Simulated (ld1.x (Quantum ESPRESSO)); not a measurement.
# Iron: generating and testing a TM potential, part 2 of 2

Aim: build the potential from the settings below, then test how well it stands in for the atom: other configurations, scattering, ghost states and the plane-wave cutoff that it needs.

ld1.x (Quantum ESPRESSO) 7.5; LDA (PZ), scalar-relativistic. Earlier steps stand in the parts before.

## (3) Configuration tests

Input file Fe.test.in:

```
 &input
   title='Fe', zed=26., rel=1, dft='PZ', iswitch=2,
   config='[Ar] 3d6 4s0 4p0'
 /
 &test
   file_pseudo='Fe.UPF', nconf=10,
   configts(1)='3s2 3p6 3d6 4s0 4p0',
   configts(2)='3s2 3p6 3d6 4s2 4p0',
   configts(3)='3s2 3p6 3d6 4s1 4p0',
   configts(4)='3s2 3p6 3d5 4s0 4p0',
   configts(5)='3s2 3p6 3d5 4s2 4p0',
   configts(6)='3s2 3p6 3d7 4s1 4p0',
   configts(7)='3s2 3p6 3d6 4s1 4p1',
   configts(8)='3s2 3p6 3d7 4s0 4p0',
   configts(9)='3s2 3p6 3d6 4s0 4p0', lsdts(9)=1,
   configts(10)='3s2 3p6 3d6 4s2 4p0', lsdts(10)=1
 /
```

Run with:

```
ld1.x < Fe.test.in > Fe.test.out
```

Fe.test.out, the pseudopotential blocks, each with the warnings that came before it:

```text
     ---------------------- Testing the pseudopotential ----------------------

     Fe
     scalar relativistic calculation

     atomic number is 26.00   valence charge is 16.00
     dft =PZ   lsd =0 sic =0 latt =0  beta=0.20 tr2=1.0E-14
     mesh =1191 r(mesh) = 101.18024 xmin = -7.00 dx = 0.01250

     n l     nl             e AE (Ry)        e PS (Ry)    De AE-PS (Ry)
     1 0     3S   1( 2.00)       -8.23548       -8.23548       -0.00000
     2 1     3P   1( 6.00)       -5.76799       -5.76799        0.00000
     3 2     3D   1( 6.00)       -1.91334       -1.91334        0.00000
     2 0     4S   1( 0.00)       -1.49677       -1.54753        0.05076  !
     3 1     4P   1( 0.00)       -1.05270       -1.03566       -0.01704  !

     eps = 6.4E-16  iter =  6

     Etot =   -2538.498203 Ry,   -1269.249101 Ha,  -34538.027538 eV
     Etotps =  -231.909020 Ry,    -115.954510 Ha,   -3155.282962 eV

     Ekin =     100.334120 Ry,      50.167060 Ha,    1365.115245 eV
     Encl =    -427.919657 Ry,    -213.959828 Ha,   -5822.143531 eV
     Ehrt =     176.460084 Ry,      88.230042 Ha,    2400.861747 eV
     Ecxc =     -22.759881 Ry,     -11.379940 Ha,    -309.663956 eV
     (Ecc =      -0.007837 Ry,      -0.003919 Ha,      -0.106628 eV)
     Epseu=     -58.023686 Ry,     -29.011843 Ha,    -789.452467 eV

     ---------------------- End of pseudopotential test ----------------------

     Warning: n=1, l=0 expected 0 nodes, found 1
     Warning: n=2, l=1 expected 0 nodes, found 1
     ---------------------- Testing the pseudopotential ----------------------

     Fe
     [...]
     n l     nl             e AE (Ry)        e PS (Ry)    De AE-PS (Ry)
     1 0     3S   1( 2.00)       -6.87296       -6.81325       -0.05971  !
     2 1     3P   1( 6.00)       -4.40452       -4.35242       -0.05210  !
     3 2     3D   1( 6.00)       -0.56965       -0.52754       -0.04211  !
     2 0     4S   1( 2.00)       -0.40342       -0.41760        0.01418  !
     3 1     4P   1( 0.00)       -0.10550       -0.09084       -0.01467  !

     eps = 1.2E-15  iter = 17

     Etot =   -2540.370445 Ry,   -1270.185223 Ha,  -34563.500698 eV
     Etotps =  -233.840867 Ry,    -116.920434 Ha,   -3181.567079 eV
     dEtot_ae =      -1.872243 Ry
     dEtot_ps =      -1.931847 Ry,   Delta E=       0.059604 Ry

     [...]
     ---------------------- End of pseudopotential test ----------------------

     ---------------------- Testing the pseudopotential ----------------------

     Fe
     [...]
     n l     nl             e AE (Ry)        e PS (Ry)    De AE-PS (Ry)
     1 0     3S   1( 2.00)       -7.50543       -7.46805       -0.03738  !
     2 1     3P   1( 6.00)       -5.03768       -5.00515       -0.03252  !
     3 2     3D   1( 6.00)       -1.19594       -1.17041       -0.02553  !
     2 0     4S   1( 1.00)       -0.92859       -0.95709        0.02851  !
     3 1     4P   1( 0.00)       -0.55469       -0.53656       -0.01813  !

     eps = 4.7E-15  iter = 13

     Etot =   -2539.710356 Ry,   -1269.855178 Ha,  -34554.519721 eV
     Etotps =  -233.159726 Ry,    -116.579863 Ha,   -3172.299674 eV
     dEtot_ae =      -1.212153 Ry
     dEtot_ps =      -1.250705 Ry,   Delta E=       0.038552 Ry

     [...]
     ---------------------- End of pseudopotential test ----------------------

     Warning: n=3, l=2 expected 0 nodes, found 1
     ---------------------- Testing the pseudopotential ----------------------

     Fe
     [...]
     n l     nl             e AE (Ry)        e PS (Ry)    De AE-PS (Ry)
     1 0     3S   1( 2.00)       -9.60696       -9.58560       -0.02137  !
     2 1     3P   1( 6.00)       -7.12183       -7.10140       -0.02043  !
     3 2     3D   1( 5.00)       -3.19807       -3.14390       -0.05417  !
     2 0     4S   1( 0.00)       -2.30301       -2.38919        0.08619  !
     3 1     4P   1( 0.00)       -1.76774       -1.74318       -0.02456  !

     eps = 5.0E-15  iter =  9

     Etot =   -2535.960388 Ry,   -1267.980194 Ha,  -34503.498805 eV
     Etotps =  -229.392712 Ry,    -114.696356 Ha,   -3121.046850 eV
     dEtot_ae =       2.537815 Ry
     dEtot_ps =       2.516308 Ry,   Delta E=       0.021507 Ry

     [...]
     ---------------------- End of pseudopotential test ----------------------

     ---------------------- Testing the pseudopotential ----------------------

     Fe
     [...]
     n l     nl             e AE (Ry)        e PS (Ry)    De AE-PS (Ry)
     1 0     3S   1( 2.00)       -7.98208       -7.87664       -0.10544  !
     2 1     3P   1( 6.00)       -5.49970       -5.40681       -0.09288  !
     3 2     3D   1( 5.00)       -1.60355       -1.50241       -0.10114  !
     2 0     4S   1( 2.00)       -1.05132       -1.08073        0.02940  !
     3 1     4P   1( 0.00)       -0.63847       -0.60963       -0.02883  !

     eps = 3.4E-15  iter = 26

     Etot =   -2539.306506 Ry,   -1269.653253 Ha,  -34549.025072 eV
     Etotps =  -232.844136 Ry,    -116.422068 Ha,   -3168.005863 eV
     dEtot_ae =      -0.808304 Ry
     dEtot_ps =      -0.935116 Ry,   Delta E=       0.126812 Ry

     [...]
     ---------------------- End of pseudopotential test ----------------------

     ---------------------- Testing the pseudopotential ----------------------

     Fe
     [...]
     n l     nl             e AE (Ry)        e PS (Ry)    De AE-PS (Ry)
     1 0     3S   1( 2.00)       -6.54119       -6.50902       -0.03216  !
     2 1     3P   1( 6.00)       -4.08239       -4.05268       -0.02971  !
     3 2     3D   1( 7.00)       -0.29864       -0.28655       -0.01209  !
     2 0     4S   1( 1.00)       -0.32898       -0.34140        0.01242  !
     3 1     4P   1( 0.00)       -0.07088       -0.06214       -0.00874  !

     eps = 5.1E-15  iter = 14

     Etot =   -2540.431354 Ry,   -1270.215677 Ha,  -34564.329409 eV
     Etotps =  -233.864019 Ry,    -116.932009 Ha,   -3181.882072 eV
     dEtot_ae =      -1.933152 Ry
     dEtot_ps =      -1.954999 Ry,   Delta E=       0.021847 Ry

     [...]
     ---------------------- End of pseudopotential test ----------------------

     ---------------------- Testing the pseudopotential ----------------------

     Fe
     [...]
     n l     nl             e AE (Ry)        e PS (Ry)    De AE-PS (Ry)
     1 0     3S   1( 2.00)       -6.99981       -6.97344       -0.02637  !
     2 1     3P   1( 6.00)       -4.53155       -4.51010       -0.02145  !
     3 2     3D   1( 6.00)       -0.69231       -0.67611       -0.01620  !
     2 0     4S   1( 1.00)       -0.48253       -0.51332        0.03079  !
     3 1     4P   1( 1.00)       -0.16568       -0.15923       -0.00645  !

     eps = 9.7E-15  iter = 13

     Etot =   -2540.063399 Ry,   -1270.031700 Ha,  -34559.323122 eV
     Etotps =  -233.501031 Ry,    -116.750516 Ha,   -3176.943374 eV
     dEtot_ae =      -1.565196 Ry
     dEtot_ps =      -1.592011 Ry,   Delta E=       0.026814 Ry

     [...]
     ---------------------- End of pseudopotential test ----------------------

     ---------------------- Testing the pseudopotential ----------------------

     Fe
     [...]
     n l     nl             e AE (Ry)        e PS (Ry)    De AE-PS (Ry)
     1 0     3S   1( 2.00)       -7.11165       -7.09828       -0.01337  !
     2 1     3P   1( 6.00)       -4.65524       -4.64128       -0.01396  !
     3 2     3D   1( 7.00)       -0.86763       -0.87090        0.00326
     2 0     4S   1( 0.00)       -0.81037       -0.83347        0.02310  !
     3 1     4P   1( 0.00)       -0.46767       -0.45494       -0.01273  !

     eps = 2.3E-15  iter = 13

     Etot =   -2539.866303 Ry,   -1269.933151 Ha,  -34556.641492 eV
     Etotps =  -233.281532 Ry,    -116.640766 Ha,   -3173.956938 eV
     dEtot_ae =      -1.368100 Ry
     dEtot_ps =      -1.372512 Ry,   Delta E=       0.004412 Ry

     [...]
     ---------------------- End of pseudopotential test ----------------------

     ---------------------- Testing the pseudopotential ----------------------

     Fe
     [...]
     n l     nl             e AE (Ry)        e PS (Ry)    De AE-PS (Ry)
     1 0     3S   1( 1.00)       -8.34322       -8.31394       -0.02928  !
     2 1     3P   1( 3.00)       -5.87327       -5.86107       -0.01221  !
     3 2     3D   1( 5.00)       -2.01049       -2.02046        0.00997  !
     2 0     4S   1( 0.00)       -1.53062       -1.58243        0.05180  !
     3 1     4P   1( 0.00)       -1.07570       -1.05630       -0.01940  !
     1 0     3S   2( 1.00)       -8.04376       -8.08433        0.04057  !
     2 1     3P   2( 3.00)       -5.58150       -5.60132        0.01982  !
     3 2     3D   2( 1.00)       -1.74582       -1.73824       -0.00758  !
     2 0     4S   2( 0.00)       -1.43689       -1.48305        0.04616  !
     3 1     4P   2( 0.00)       -1.01015       -0.99531       -0.01484  !

     eps = 7.4E-15  iter = 15

     Etot =   -2538.762063 Ry,   -1269.381032 Ha,  -34541.617542 eV
     Etotps =  -232.188303 Ry,    -116.094151 Ha,   -3159.082797 eV
     dEtot_ae =      -0.263860 Ry
     dEtot_ps =      -0.279283 Ry,   Delta E=       0.015422 Ry

     [...]
     ---------------------- End of pseudopotential test ----------------------

     ---------------------- Testing the pseudopotential ----------------------

     Fe
     [...]
     n l     nl             e AE (Ry)        e PS (Ry)    De AE-PS (Ry)
     1 0     3S   1( 1.00)       -6.97799       -6.88963       -0.08836  !
     2 1     3P   1( 3.00)       -4.50726       -4.44272       -0.06454  !
     3 2     3D   1( 5.00)       -0.66212       -0.62889       -0.03322  !
     2 0     4S   1( 1.00)       -0.42649       -0.44168        0.01519  !
     3 1     4P   1( 0.00)       -0.11516       -0.09916       -0.01600  !
     1 0     3S   2( 1.00)       -6.68435       -6.66425       -0.02011  !
     2 1     3P   2( 3.00)       -4.22152       -4.18903       -0.03249  !
     3 2     3D   2( 1.00)       -0.41365       -0.36620       -0.04745  !
     2 0     4S   2( 1.00)       -0.37314       -0.38410        0.01096  !
     3 1     4P   2( 0.00)       -0.09551       -0.08264       -0.01287  !

     eps = 8.9E-15  iter = 18

     Etot =   -2540.619508 Ry,   -1270.309754 Ha,  -34566.889373 eV
     Etotps =  -234.102356 Ry,    -117.051178 Ha,   -3185.124822 eV
     dEtot_ae =      -2.121306 Ry
     dEtot_ps =      -2.193336 Ry,   Delta E=       0.072031 Ry

     [...]
     ---------------------- End of pseudopotential test ----------------------
```

Energies count from the reference configuration 3s2 3p6 3d6 4s0 4p0; the error is all-electron less pseudo. Spin-polarised rows fill open shells by Hund's rule and count from the unpolarised reference. A star marks tests that logged a warning.

```csv
valence configuration,charge,ΔE all-electron (eV),error AE − PS (meV)
3s2 3p6 3d6 4s2 4p0 *,0,-25.473,+811
3s2 3p6 3d6 4s1 4p0,+1,-16.492,+525
3s2 3p6 3d5 4s0 4p0 *,+3,34.529,+293
3s2 3p6 3d5 4s2 4p0,+1,-10.998,+1725
3s2 3p6 3d7 4s1 4p0,0,-26.302,+297
3s2 3p6 3d6 4s1 4p1,0,-21.296,+365
3s2 3p6 3d7 4s0 4p0,+1,-18.614,+60
3s2 3p6 3d6 4s0 4p0 (spin-polarised),+2,-3.590,+210
3s2 3p6 3d6 4s2 4p0 (spin-polarised),0,-28.862,+980
```

## (4) Scattering by logarithmic derivatives

Taken from the files of the generation run. The phase is arctan(r·u′/u) with u = r·R, unwrapped, with energies in Ry. A pole is an energy at which the radial function vanishes at the test radius. The pseudo phase is shifted by a multiple of π to meet the all-electron one at the reference energy. Levels narrower than the energy grid can be missing from the poles. n/a: a narrow level or a reset projector energy made the automatic matching unsafe. The last column is the largest difference on the grid between −1 and +1 Ry.

| channel | radius (bohr) | reference (Ry) | poles AE | poles PS | window around the reference with phases within 0.05 rad (Ry) | largest difference near zero (rad) |
| --- | --- | --- | --- | --- | --- | --- |
| s | 2.65 | -8.24 | 0.02 | -0.21 | n/a | n/a |
| p | 2.65 | -5.77 | -5.75, 0.99 | -5.75, 1.15 | below -1.4 | 0.104 |
| d | 2.65 | -1.91 | -1.81, 2.68 | -1.81, 3.73 | below -0.6 | 0.502 |

Phases (rad) along the scan:

| E (Ry) | d AE | d PS | p AE | p PS |
| --- | --- | --- | --- | --- |
| -10.00 | 1.445 | 1.445 | 1.440 | 1.440 |
| -9.52 | 1.441 | 1.441 | 1.436 | 1.436 |
| -9.04 | 1.438 | 1.438 | 1.431 | 1.431 |
| -8.56 | 1.433 | 1.433 | 1.427 | 1.427 |
| -8.08 | 1.429 | 1.429 | 1.421 | 1.421 |
| -7.60 | 1.424 | 1.424 | 1.415 | 1.415 |
| -7.12 | 1.418 | 1.418 | 1.407 | 1.407 |
| -6.64 | 1.412 | 1.412 | 1.398 | 1.398 |
| -6.16 | 1.404 | 1.404 | 1.384 | 1.384 |
| -5.68 | 1.396 | 1.396 | -1.721 | -1.721 |
| -5.20 | 1.386 | 1.386 | -1.764 | -1.764 |
| -4.72 | 1.374 | 1.374 | -1.782 | -1.782 |
| -4.24 | 1.359 | 1.359 | -1.802 | -1.801 |
| -3.76 | 1.340 | 1.341 | -1.827 | -1.826 |
| -3.28 | 1.313 | 1.314 | -1.861 | -1.860 |
| -2.80 | 1.269 | 1.271 | -1.911 | -1.910 |
| -2.32 | 1.153 | 1.157 | -1.995 | -1.991 |
| -1.84 | -1.518 | -1.516 | -2.160 | -2.148 |
| -1.36 | -1.845 | -1.836 | -2.609 | -2.558 |
| -0.88 | -1.979 | -1.954 | -3.704 | -3.600 |
| -0.40 | -2.195 | -2.121 | -4.329 | -4.282 |
| 0.08 | -2.762 | -2.481 | -4.545 | -4.519 |
| 0.56 | -3.831 | -3.329 | -4.651 | -4.631 |
| 1.04 | -4.336 | -4.083 | -4.718 | -4.700 |
| 1.52 | -4.527 | -4.383 | -4.771 | -4.751 |
| 2.00 | -4.626 | -4.521 | -4.820 | -4.797 |
| 2.48 | -4.691 | -4.600 | -4.873 | -4.843 |
| 2.96 | -4.741 | -4.653 | -4.943 | -4.897 |
| 3.44 | -4.787 | -4.692 | -5.054 | -4.973 |
| 3.92 | -4.835 | -4.724 | -5.287 | -5.103 |
| 4.40 | -4.896 | -4.753 | -5.969 | -5.393 |
| 4.88 | -4.991 | -4.780 | -7.037 | -6.227 |

## (5) Cutoff and ghost test in a Bessel basis

A separate test, outside the generator: the pseudo-atom's Hamiltonian at the reference potential is diagonalised in spherical Bessel functions j_l(qr) that vanish at 20 bohr, with q² up to the cutoff.

All-electron valence levels (Ry): 3s -8.2355, 4s -1.4968, 3p -5.7680, 4p -1.0527, 3d -1.9133. The lowest levels of each channel (Ry) by cutoff; the last column sums, over occupied levels, occupation times the distance from the level at 400 Ry. A positive value at high cutoff is not a bound level.

| cutoff (Ry) | s #1 | s #2 | p #1 | p #2 | d #1 | f #1 | Σ f·Δε (mRy) |
| --- | --- | --- | --- | --- | --- | --- | --- |
| 8 | -7.5031 | -1.3575 | -2.8347 | -0.7255 | -0.7177 | -0.2704 | 26238.0 |
| 18 | -8.2096 | -1.5300 | -4.5329 | -0.9257 | -1.1218 | -0.2706 | 12210.9 |
| 35 | -8.2344 | -1.5474 | -5.6293 | -1.0252 | -1.8511 | -0.2706 | 1207.2 |
| 55 | -8.2354 | -1.5475 | -5.7626 | -1.0353 | -1.9129 | -0.2706 | 34.7 |
| 70 | -8.2355 | -1.5475 | -5.7673 | -1.0356 | -1.9130 | -0.2706 | 5.9 |
| 90 | -8.2355 | -1.5475 | -5.7675 | -1.0356 | -1.9133 | -0.2706 | 3.5 |
| 110 | -8.2355 | -1.5475 | -5.7678 | -1.0356 | -1.9133 | -0.2706 | 0.8 |
| 140 | -8.2355 | -1.5475 | -5.7680 | -1.0357 | -1.9133 | -0.2706 | 0.1 |
| 400 | -8.2355 | -1.5475 | -5.7680 | -1.0357 | -1.9133 | -0.2706 | 0.0 |

The sum stays within 10 mRy from 70 Ry and within 1 mRy from 110 Ry. The sum leaves out empty levels, which can need more. Ghost test: no level below the all-electron spectrum of its channel (s, p, d, f tested).

## (6) Summary of results

What follows sums up all 2 parts.

```
                                                quantity                               value
               cutoffs for 10 and 1 mRy, occupied levels                    70 Ry and 110 Ry
                                            bound ghosts                          none found
         largest test error (AE − PS), unpolarised tests  +1725 meV, for 3s2 3p6 3d5 4s2 4p0
largest phase difference near zero energy, channels read                           0.502 rad
```

The worst unpolarised test, 3s2 3p6 3d5 4s2 4p0, is off by 1725 meV on 11.0 eV; by total energies transferability rates as poor. The potential is of middling hardness: the looser tolerance needs 70 Ry. The slowest occupied level is 3p: taken alone it needs 70 Ry to come within 1 mRy, against 55 Ry for 3d. It is free of bound ghosts as far as tested. Of the channels read, d scatters worst near zero energy, by up to 0.50 rad. These are tests on the free atom; a crystal test is still owed.

Cost: the calculation behind this took 1.4 s on one thread (processor not recorded).
